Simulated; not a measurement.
# r2SCAN0/def2-TZVPPD run of GaH3 (SMILES [GaH3])

Aim: the vertical singlet–triplet gap of GaH3 at r2SCAN0/def2-TZVPPD, from 2 runs. 

The calculation is run with an electronic-structure code.

27 further runs of the same task are left out: 3 that didn't finish, 24 set aside as unsound or not needed. Runs told in other sessions of the task aren't counted.

**1. The system as given**

GaH3: 4 atoms, total charge 0, spin state singlet. SMILES: `[GaH3]`. The coordinates come from a PBE0-D4/def2-TZVP relaxation.

Bond lengths: Ga1–H2 1.568 Å, Ga1–H3 1.568 Å, Ga1–H4 1.568 Å. Angles: H2–Ga1–H3 120.0°, H2–Ga1–H4 120.0°, H3–Ga1–H4 120.0°.

**2. A single-point energy at r2SCAN0/def2-TZVPPD**

job.yaml reads:

```yaml
crystal:
  periodic: [false, false, false]
  atoms:
    - symbol: Ga
      position_ang: [0.013400, -0.014900, -0.004600]
    - symbol: H
      position_ang: [1.252400, 0.343800, 0.887700]
    - symbol: H
      position_ang: [-0.552100, -1.477800, -0.009700]
    - symbol: H
      position_ang: [-0.658400, 1.088700, -0.893700]
basis:
  gaussian: {orbitals: def2-TZVPPD.json}
hamiltonian: {xc: {name: r2SCAN0}}
accuracy: high
output: {orbitals: {seedname: orbitals}}
```

The basis set def2-TZVPPD is read from a file made from the Basis Set Exchange's data (not shown).

The run is started by

```sh
$ dft run job.yaml --threads 1 --pin off --max-ram 3480MiB --events-out events.jsonl --progress --plain --runs-dir runs
```

Output:

```text
Warning: RAYON_NUM_THREADS=1 ignored (pool sized by the plan → 1); use --threads N
Functional definition: r2SCAN0
  name "r2SCAN0"
  parameter a = 0.25
  parameter k0 = 0.174
  parameter k1 = 0.065
  parameter a1 = 4.9479
  exchange = (1 - a)*r2scan_x(k0 = k0, k1 = k1, a1 = a1) + a*exact_x
  correlation = r2scan_c
1581 factors; integrals over basis functions are off by at most 4.3e-9 eV
mean field evaluation 1: about -52424.5033 eV, gradient 1.8e1 eV
mean field evaluation 2: about -52424.5822 eV, gradient 2.1e1 eV
mean field evaluation 4: about -52424.8913 eV, gradient 1.6e0 eV
mean field evaluation 8: about -52424.9148 eV, gradient 3.8e-2 eV
mean field evaluation 16: about -52424.9148 eV, gradient 2.8e-7 eV
mean field -52424.91483545 eV, -1926.5800853192 hartree, gradient 4.5e-8 eV, S^2 0.000000; 0 other end points of the search recorded, 0 dependent functions left out
reference -52424.91483616 eV, -1926.5800853453 hartree; 17, 17 occupied and 88, 88 virtual orbitals, 1581 factors
Total energy: -52424.91483616 eV, -1926.5800853453 hartree
```

It took 15 s on 1 thread of Arm Neoverse N1, shared host; peak memory 0.29 GiB.

**3. The triplet**

in.yaml reads:

```yaml
crystal:
  periodic: [false, false, false]
  atoms:
    - symbol: Ga
      position_ang: [0.013400, -0.014900, -0.004600]
    - symbol: H
      position_ang: [1.252400, 0.343800, 0.887700]
    - symbol: H
      position_ang: [-0.552100, -1.477800, -0.009700]
    - symbol: H
      position_ang: [-0.658400, 1.088700, -0.893700]
basis:
  gaussian: {orbitals: def2-TZVPPD.json}
total_charge: 0
magnetization: {spin_polarized: true, initial_magnetization: 2}
hamiltonian: {xc: {name: r2SCAN0}}
accuracy: high
output: {orbitals: {seedname: orbitals}}
```

The basis set def2-TZVPPD is read from a file made from the Basis Set Exchange's data (not shown).

The run is started by

```sh
$ dft run in.yaml --threads 1 --pin off --max-ram 3480MiB --events-out events.jsonl --progress --plain --runs-dir runs
```

Output (excerpt; [...] marks lines left out):

```text
Warning: RAYON_NUM_THREADS=1 ignored (pool sized by the plan → 1); use --threads N
[... 8 set-up lines as earlier in the session ...]
1581 factors; integrals over basis functions are off by at most 4.3e-9 eV
mean field evaluation 1: about -52419.6404 eV, gradient 1.3e1 eV
mean field evaluation 2: about -52419.6974 eV, gradient 1.5e1 eV
mean field evaluation 4: about -52420.1671 eV, gradient 7.8e-1 eV
mean field evaluation 8: about -52420.1794 eV, gradient 5.1e-2 eV
mean field evaluation 16: about -52420.1247 eV, gradient 2.1e0 eV
mean field evaluation 32: about -52420.1808 eV, gradient 1.2e-6 eV
mean field evaluation 64: about -52420.1809 eV, gradient 4.1e-4 eV
mean field -52420.18088470 eV, -1926.4061158379 hartree, gradient 7.4e-8 eV, S^2 2.026315; 4 other end points of the search recorded, 0 dependent functions left out
reference -52420.18088717 eV, -1926.4061159287 hartree; 18, 16 occupied and 87, 89 virtual orbitals, 1581 factors
Total energy: -52420.18088717 eV, -1926.4061159287 hartree
```

It took 4.4 min on 1 thread of Arm Neoverse N1, shared host; peak memory 0.46 GiB.

**4. Results**

At r2SCAN0/def2-TZVPPD:

| quantity | value |
| --- | --- |
| singlet: total energy | -1926.58009 Eh |
| singlet: HOMO energy | -8.79 eV |
| singlet: LUMO energy | -1.62 eV |
| singlet: HOMO–LUMO gap | 7.18 eV |
| triplet: total energy | -1926.40612 Eh |
| triplet: HOMO energy (highest over α and β) | -4.43 eV |
| triplet: ⟨S²⟩ | 2.026 |
| vertical energy of the triplet above the singlet | 4.734 eV |

At this shape the triplet lies 4.73 eV (109 kcal/mol) above the singlet.
